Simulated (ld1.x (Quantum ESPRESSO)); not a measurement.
**Potassium: generating and testing a PAW potential**

Task: generate the file, and judge it by its errors in other configurations, its logarithmic derivatives, its ghosts and its cutoff.

Program: ld1.x (Quantum ESPRESSO) 7.5. Reference atom: PBEsol, scalar-relativistic, spherical and spin-unpolarised. All values are calculated.

### 1 Starting point

Typed settings, in words:

| Item | Value |
| --- | --- |
| element | potassium (K, Z = 19) |
| type | PAW |
| frozen core | [Ne] |
| valence charge | 9 |
| reference configuration | 3s2 3p6 4s1 4p0 |
| partial waves | 3s (bound): rcut 2.10, rcutus 2.65 bohr; 4s (bound): rcut 2.10, rcutus 2.65 bohr; 3p (bound): rcut 2.00, rcutus 2.50 bohr; 4p (bound, empty): rcut 2.00, rcutus 2.50 bohr; 3d channel at 0.05 Ry: rcut 2.25, rcutus 2.90 bohr |
| local potential | all-electron potential smoothed inside 2.20 bohr (lloc = -1) |
| core correction | Bessel-smoothed model core inside 2.10 bohr |
| augmentation charge | BESSEL, radius 2.15 bohr |

The outer shells as boxes (Hund's rule for the drawing; the calculation is spin-unpolarised):

```
[Ne] core
3s [↑↓]
3p [↑↓][↑↓][↑↓]
4s [↑ ]
4p [  ][  ][  ]
```

An earlier all-electron run gives the scale for the radii.

All-electron outer shells of the reference configuration (PBEsol, scalar-relativistic, ld1.x):

```
shell  level (eV)  outermost node (bohr)  outermost maximum (bohr)
   2s     -352.86                   0.11                      0.32
   2p     -279.90                      –                      0.26
   3s      -35.27                   0.48                      1.08
   3p      -18.80                   0.45                      1.15
   4s       -2.30                   1.59                      4.23
   4p       -0.79                   1.88                      5.71
```

### 2 Generating the potential

The input, K.in:

```
 &input
   title='K', zed=19., rel=1, dft='PBESOL', iswitch=3,
   config='[Ar] 3d-2 4s1 4p0',
   nld=3, rlderiv=3.15, eminld=-5.0, emaxld=5.0, deld=0.02
 /
 &inputp
   pseudotype=3, lpaw=.true., tm=.true., lloc=-1, rcloc=2.20,
   nlcc=.true., new_core_ps=.true., rcore=2.10,
   which_augfun='BESSEL', rmatch_augfun=2.15,
   file_pseudopw='K.UPF', file_wfcaegen='ae.wfc', file_wfcncgen='nc.wfc', file_beta='beta', file_chi='chi', file_wfcusgen='us.wfc'
 /
5
3S  1  0   2.00   0.00  2.10  2.65  0.0
4S  2  0   1.00   0.00  2.10  2.65  0.0
3P  2  1   6.00   0.00  2.00  2.50  0.0
4P  3  1   0.00   0.00  2.00  2.50  0.0
3D  3  2  -2.00   0.05  2.25  2.90  0.0
 &test
   configts(1)='3s2 3p6 4s1 4p0'
 /
```

Started as:

```sh
$ ld1.x < K.in > K.out
```

The output, K.out (without the banner and most projector matrices):

```text
     Program LD1 v.7.5

     !!!!!!!!!!!!!!!!!!! WARNING !!!!!!!!!!!!!!!!!!!!!!!
     Message from routine ld1_readin:
     US requires at least two energies per channel 3D
     !!!!!!!!!!!!!!!!!!!!!!!!!!!!!!!!!!!!!!!!!!!!!!!!!!!
     --------------------------- All-electron run ----------------------------

     K
     scalar relativistic calculation

     atomic number is 19.00
     dft =PBESOL   lsd =0 sic =0 latt =0  beta=0.20 tr2=1.0E-14
     Exchange-correlation= PBESOL
                           (   1   4  10   8   0   0   0)
     mesh =1165 r(mesh) = 100.03909 a.u. xmin = -7.00 dx = 0.01250
     1 Ry =  13.60569312 eV, c = 137.03599908

     n l     nl                  e(Ry)          e(Ha)          e(eV)
     1 0     1S 1( 2.00)      -258.5105      -129.2553     -3517.2149
     2 0     2S 1( 2.00)       -25.9349       -12.9675      -352.8625
     2 1     2P 1( 6.00)       -20.5724       -10.2862      -279.9020
     3 0     3S 1( 2.00)        -2.5921        -1.2960       -35.2669
     3 1     3P 1( 6.00)        -1.3816        -0.6908       -18.7971
     4 0     4S 1( 1.00)        -0.1691        -0.0846        -2.3011
     4 1     4P 1( 0.00)        -0.0584        -0.0292        -0.7947

     final scf error:  5.7E-15 reached in  26 iterations

     Etot =   -1202.570258 Ry,    -601.285129 Ha,  -16361.801890 eV

     Ekin =    1209.590518 Ry,     604.795259 Ha,   16457.317391 eV
     Encl =   -2863.646898 Ry,   -1431.823449 Ha,  -38961.900909 eV
     Eh   =     516.546269 Ry,     258.273135 Ha,    7027.970025 eV
     Exc  =     -65.060147 Ry,     -32.530074 Ha,    -885.188397 eV

     normalization and overlap integrals

     s(1S/1S) =  1.000000  <r> =   0.0811  <r2> =    0.0089  r(max) =   0.0533
     s(2S/2S) =  1.000000  <r> =   0.3881  <r2> =    0.1786  r(max) =   0.3184
     s(2P/2P) =  1.000000  <r> =   0.3508  <r2> =    0.1527  r(max) =   0.2640
     s(3S/3S) =  1.000000  <r> =   1.2696  <r2> =    1.8680  r(max) =   1.0839
     s(3P/3P) =  1.000000  <r> =   1.4351  <r2> =    2.4512  r(max) =   1.1538
     s(4S/4S) =  1.000000  <r> =   5.0250  <r2> =   29.1577  r(max) =   4.2336
     s(4P/4P) =  1.000000  <r> =   7.0721  <r2> =   58.2879  r(max) =   5.7148

     ------------------------ End of All-electron run ------------------------

     --------------------- Generating PAW atomic setup --------------------

      Generating local potential from pseudized AE potential:
      Matching radius rcloc =   2.2000

      Local pseudo, rcloc= 2.183 Estimated cut-off energy=     5.22 Ry

      Computing core charge for nlcc:

       r > 2.10 : true rho core
      Core charge pseudized with two Bessel functions
      Integrated core pseudo-charge :   0.00
      Wfc-us  3S rcutus= 2.666  Estimated cut-off energy=     7.98 Ry
      Wfc-us  4S rcutus= 2.666  Estimated cut-off energy=    16.49 Ry
      Wfc-us  3P rcutus= 2.473  Estimated cut-off energy=    13.78 Ry
      Wfc-us  4P rcutus= 2.473  Estimated cut-off energy=    25.90 Ry
      Wfc-us  3D rcutus= 2.874  Estimated cut-off energy=    13.30 Ry

     Required augmentation: BESSEL   radius:    2.150000
     Suggested rho cutoff for augmentation:  21.37 Ry

     Estimated PAW energy = -111.294855 Ryd

     The PAW screened D coefficients
    -0.79247     0.86927     0.00000     0.00000     0.00000
     0.86927     0.49628     0.00000     0.00000     0.00000
     0.00000     0.00000    -0.98088    -0.04958     0.00000
     0.00000     0.00000    -0.04958    -0.07708     0.00000
     0.00000     0.00000     0.00000     0.00000    -0.06345

     The PAW descreened D coefficients (US)
     0.73724    -0.00020     0.00000     0.00000     0.00000
    -0.00020    -0.31546     0.00000     0.00000     0.00000
     0.00000     0.00000     0.57322    -0.21601     0.00000
     0.00000     0.00000    -0.21601    -0.22623     0.00000
     0.00000     0.00000     0.00000     0.00000     0.27333

     ------------------- End of pseudopotential generation -------------------

     [... the all-electron block is printed once more ...]


     Computing logarithmic derivative in   3.15608
     Computing logarithmic derivative in   3.15608
     Computing the partial wave expansion
     R is outside the sphere for l=    0 j= 0.00
     R is outside the sphere for l=    0 j= 0.00
     R is outside the sphere for l=    1 j= 0.00
     R is outside the sphere for l=    1 j= 0.00
     R is outside the sphere for l=    2 j= 0.00

     ---------------------- Testing the pseudopotential ----------------------

     K
     scalar relativistic calculation

     atomic number is 19.00   valence charge is  9.00
     dft = SLA  PW   PSX  PSC   lsd =0 sic =0 latt =0  beta=0.20 tr2=1.0E-14
     mesh =1165 r(mesh) = 100.03909 xmin = -7.00 dx = 0.01250

     n l     nl             e AE (Ry)        e PS (Ry)    De AE-PS (Ry)
     1 0     3S   1( 2.00)       -2.59207       -2.59207       -0.00001
     2 1     3P   1( 6.00)       -1.38156       -1.38156       -0.00001
     2 0     4S   1( 1.00)       -0.16913       -0.16913       -0.00000
     3 1     4P   1( 0.00)       -0.05841       -0.05841       -0.00000

     eps = 9.4E-15  iter =  8

     Etot =   -1202.570258 Ry,    -601.285129 Ha,  -16361.801890 eV
     Etotps =  -111.294853 Ry,     -55.647427 Ha,   -1514.243621 eV

     Ekin =      69.900294 Ry,      34.950147 Ha,     951.041953 eV
     Encl =    -161.690137 Ry,     -80.845068 Ha,   -2199.906383 eV
     Ehrt =      45.555149 Ry,      22.777575 Ha,     619.809380 eV
     Ecxc =     -65.060160 Ry,     -32.530080 Ha,    -885.188571 eV
     (Ecc =      -0.000117 Ry,      -0.000058 Ha,      -0.001587 eV)

     ---------------------- End of pseudopotential test ----------------------
```

It took 1.6 s on 1 thread of Neoverse-N1, shared host. (Generation and the later configuration tests together.)

Partial waves on a coarse radial grid (AE all-electron, PS pseudo):

| r (bohr) | 4p AE | 4p PS |
| --- | --- | --- |
| 0.145 | 0.0633 | -0.0131 |
| 0.290 | 0.0591 | -0.0498 |
| 0.435 | 0.0037 | -0.1024 |
| 0.580 | -0.0560 | -0.1602 |
| 0.725 | -0.1003 | -0.2117 |
| 0.870 | -0.1252 | -0.2470 |
| 1.015 | -0.1323 | -0.2601 |
| 1.160 | -0.1255 | -0.2492 |
| 1.305 | -0.1088 | -0.2174 |
| 1.450 | -0.0855 | -0.1708 |
| 1.595 | -0.0583 | -0.1173 |
| 1.740 | -0.0288 | -0.0638 |
| 1.885 | 0.0016 | -0.0153 |
| 2.030 | 0.0319 | 0.0259 |
| 2.175 | 0.0616 | 0.0603 |
| 2.320 | 0.0904 | 0.0903 |
| 2.465 | 0.1179 | 0.1179 |
| 2.610 | 0.1441 | 0.1441 |
| 2.755 | 0.1689 | 0.1689 |
| 2.900 | 0.1923 | 0.1923 |
| 3.045 | 0.2143 | 0.2143 |
| 3.190 | 0.2351 | 0.2351 |
| 3.335 | 0.2546 | 0.2546 |
| 3.480 | 0.2728 | 0.2728 |
| 3.625 | 0.2900 | 0.2900 |
| 3.770 | 0.3059 | 0.3059 |

### 3 Testing the new file in other configurations

The input, K.test.in:

```
 &input
   title='K', zed=19., rel=1, dft='PBESOL', iswitch=2,
   config='[Ar] 3d-2 4s1 4p0'
 /
 &test
   file_pseudo='K.UPF', nconf=6,
   configts(1)='3s2 3p6 4s1 4p0',
   configts(2)='3s2 3p6 4s0 4p0',
   configts(3)='3s2 3p6 4s0.5 4p0',
   configts(4)='3s2 3p6 4s0 4p1',
   configts(5)='3s1 3p6 4s1 4p0',
   configts(6)='3s2 3p5 4s1 4p0'
 /
```

Started as:

```sh
$ ld1.x < K.test.in > K.test.out
```

K.test.out, the pseudopotential blocks:

```text
     ---------------------- Testing the pseudopotential ----------------------

     K
     scalar relativistic calculation

     atomic number is 19.00   valence charge is  9.00
     dft =SLA  PW   PSX  PSC   lsd =0 sic =0 latt =0  beta=0.20 tr2=1.0E-14
     mesh =1165 r(mesh) = 100.03909 xmin = -7.00 dx = 0.01250

     n l     nl             e AE (Ry)        e PS (Ry)    De AE-PS (Ry)
     1 0     3S   1( 2.00)       -2.59207       -2.59207       -0.00001
     2 1     3P   1( 6.00)       -1.38156       -1.38156       -0.00001
     2 0     4S   1( 1.00)       -0.16913       -0.16913       -0.00000
     3 1     4P   1( 0.00)       -0.05841       -0.05841       -0.00000

     eps = 5.9E-15  iter =  6

     Etot =   -1202.570258 Ry,    -601.285129 Ha,  -16361.801890 eV
     Etotps =  -111.294854 Ry,     -55.647427 Ha,   -1514.243633 eV

     Ekin =      69.900295 Ry,      34.950148 Ha,     951.041965 eV
     Encl =    -161.690139 Ry,     -80.845069 Ha,   -2199.906411 eV
     Ehrt =      45.555150 Ry,      22.777575 Ha,     619.809385 eV
     Ecxc =     -65.060160 Ry,     -32.530080 Ha,    -885.188572 eV
     (Ecc =      -0.000117 Ry,      -0.000058 Ha,      -0.001587 eV)

     ---------------------- End of pseudopotential test ----------------------

     ---------------------- Testing the pseudopotential ----------------------

     K
     [...]
     n l     nl             e AE (Ry)        e PS (Ry)    De AE-PS (Ry)
     1 0     3S   1( 2.00)       -3.03828       -3.03925        0.00097
     2 1     3P   1( 6.00)       -1.82492       -1.82589        0.00097
     2 0     4S   1( 0.00)       -0.44603       -0.44558       -0.00045
     3 1     4P   1( 0.00)       -0.26939       -0.26959        0.00021

     eps = 4.3E-15  iter = 10

     Etot =   -1202.260299 Ry,    -601.130150 Ha,  -16357.584684 eV
     Etotps =  -110.985009 Ry,     -55.492505 Ha,   -1510.027976 eV
     dEtot_ae =       0.309959 Ry
     dEtot_ps =       0.309845 Ry,   Delta E=       0.000114 Ry

     [...]
     ---------------------- End of pseudopotential test ----------------------

     ---------------------- Testing the pseudopotential ----------------------

     K
     [...]
     n l     nl             e AE (Ry)        e PS (Ry)    De AE-PS (Ry)
     1 0     3S   1( 2.00)       -2.79864       -2.79904        0.00039
     2 1     3P   1( 6.00)       -1.58723       -1.58761        0.00039
     2 0     4S   1( 0.50)       -0.30858       -0.30850       -0.00008
     3 1     4P   1( 0.00)       -0.17176       -0.17181        0.00005

     eps = 7.8E-15  iter = 14

     Etot =   -1202.451145 Ry,    -601.225572 Ha,  -16360.181272 eV
     Etotps =  -111.175751 Ry,     -55.587875 Ha,   -1512.623144 eV
     dEtot_ae =       0.119113 Ry
     dEtot_ps =       0.119104 Ry,   Delta E=       0.000009 Ry

     [...]
     ---------------------- End of pseudopotential test ----------------------

     ---------------------- Testing the pseudopotential ----------------------

     K
     [...]
     n l     nl             e AE (Ry)        e PS (Ry)    De AE-PS (Ry)
     1 0     3S   1( 2.00)       -2.70245       -2.70318        0.00073
     2 1     3P   1( 6.00)       -1.49023       -1.49100        0.00077
     2 0     4S   1( 0.00)       -0.21396       -0.21361       -0.00035
     3 1     4P   1( 1.00)       -0.10042       -0.10041       -0.00001

     eps = 5.8E-15  iter = 21

     Etot =   -1202.458727 Ry,    -601.229363 Ha,  -16360.284430 eV
     Etotps =  -111.183464 Ry,     -55.591732 Ha,   -1512.728097 eV
     dEtot_ae =       0.111531 Ry
     dEtot_ps =       0.111390 Ry,   Delta E=       0.000141 Ry

     [...]
     ---------------------- End of pseudopotential test ----------------------
```

2 tests gave no usable energy difference (3s1 3p6 4s1 4p0; 3s2 3p5 4s1 4p0); the test run stopped with "negative rho".

Excitation and ionisation energies from 3s2 3p6 4s1 4p0, with the error of the potential.

| valence configuration | charge | ΔE all-electron (eV) | error AE − PS (meV) |
| --- | --- | --- | --- |
| 3s2 3p6 4s0 4p0 | +1 | 4.217 | +1.6 |
| 3s2 3p6 4s0.5 4p0 | +0.5 | 1.621 | +0.1 |
| 3s2 3p6 4s0 4p1 | 0 | 1.517 | +1.9 |

### 4 Logarithmic derivatives

Taken from the files of the generation run. The phase is arctan(r·u′/u) with u = r·R, unwrapped, with energies in Ry. A pole is an energy at which the radial function vanishes at the test radius. The pseudo phase is shifted by a multiple of π to meet the all-electron one at the reference energy. Levels narrower than the energy grid can be missing from the poles. Left out: s, where the overlap operator is not positive , so their phases aren't trusted. The last column is the largest difference on the grid between −1 and +1 Ry.

```tsv
channel	radius (bohr)	reference (Ry)	poles AE	poles PS	window around the reference with phases within 0.05 rad (Ry)	largest difference near zero (rad)
p	3.16	-0.06	-1.31, 2.68	-1.31, 2.13	below 0.7	0.065
d	3.16	0.05	0.57, 3.76	0.68	below 0.3	0.121
```

Phases (rad) along the scan:

| E (Ry) | d AE | d PS | p AE | p PS |
| --- | --- | --- | --- | --- |
| -5.00 | 1.431 | 1.432 | 1.424 | 1.424 |
| -4.48 | 1.423 | 1.425 | 1.415 | 1.414 |
| -3.96 | 1.414 | 1.416 | 1.403 | 1.403 |
| -3.44 | 1.403 | 1.405 | 1.389 | 1.389 |
| -2.92 | 1.389 | 1.392 | 1.370 | 1.369 |
| -2.40 | 1.372 | 1.375 | 1.340 | 1.339 |
| -1.88 | 1.347 | 1.352 | 1.275 | 1.274 |
| -1.36 | 1.310 | 1.317 | -1.411 | -1.411 |
| -0.84 | 1.243 | 1.252 | -1.818 | -1.818 |
| -0.32 | 1.059 | 1.071 | -1.943 | -1.944 |
| 0.20 | -0.767 | -0.738 | -2.206 | -2.207 |
| 0.72 | -1.669 | -1.588 | -3.234 | -3.283 |
| 1.24 | -1.944 | -1.743 | -4.283 | -4.341 |
| 1.76 | -2.799 | -1.871 | -4.549 | -4.609 |
| 2.28 | -4.246 | -2.090 | -4.659 | -4.751 |
| 2.80 | -4.543 | -2.749 | -4.727 | -4.930 |
| 3.32 | -4.654 | -3.950 | -4.784 | -5.915 |
| 3.84 | -4.722 | -4.377 | -4.846 | -7.508 |
| 4.36 | -4.780 | -4.533 | -4.940 | -7.702 |
| 4.88 | -4.848 | -4.615 | -5.161 | -7.774 |

### 5 Cutoff and ghost test in a Bessel basis

This step uses the generator's waves and projectors in a separate script. Basis: spherical Bessel functions vanishing at 20 bohr, q² up to the cutoff; potential fixed at the reference.

No cutoffs are read. The overlap operator is not positive in s (lowest eigenvalue -0.156), so the test is not defined there. The ghost test is not conclusive.

### 6 Summary of results

```
                                                quantity                                             value
                                                 cutoffs                                    not determined
                                            bound ghosts                                    not determined
                            largest test error (AE − PS)  +1.9 meV, for 3s2 3p6 4s0 4p1 (2 tests unsolved)
largest phase difference near zero energy, channels read                                         0.121 rad
         lowest eigenvalue of the overlap (Bessel basis)                                        -0.156 (s)
```

The overlap operator is not positive definite in s, so a plane-wave run would break down once the basis is large enough. By total energies transferability is very good where solved: the largest error is 1.9 meV on 1.5 eV, for 3s2 3p6 4s0 4p1. The test run broke off, so later configurations gave nothing; the verdict rests on few tests. No cutoffs are read. Ghosts could not be judged. Of the channels read, d scatters worst near zero energy, by up to 0.12 rad. All of this concerns the isolated atom, not yet a solid.
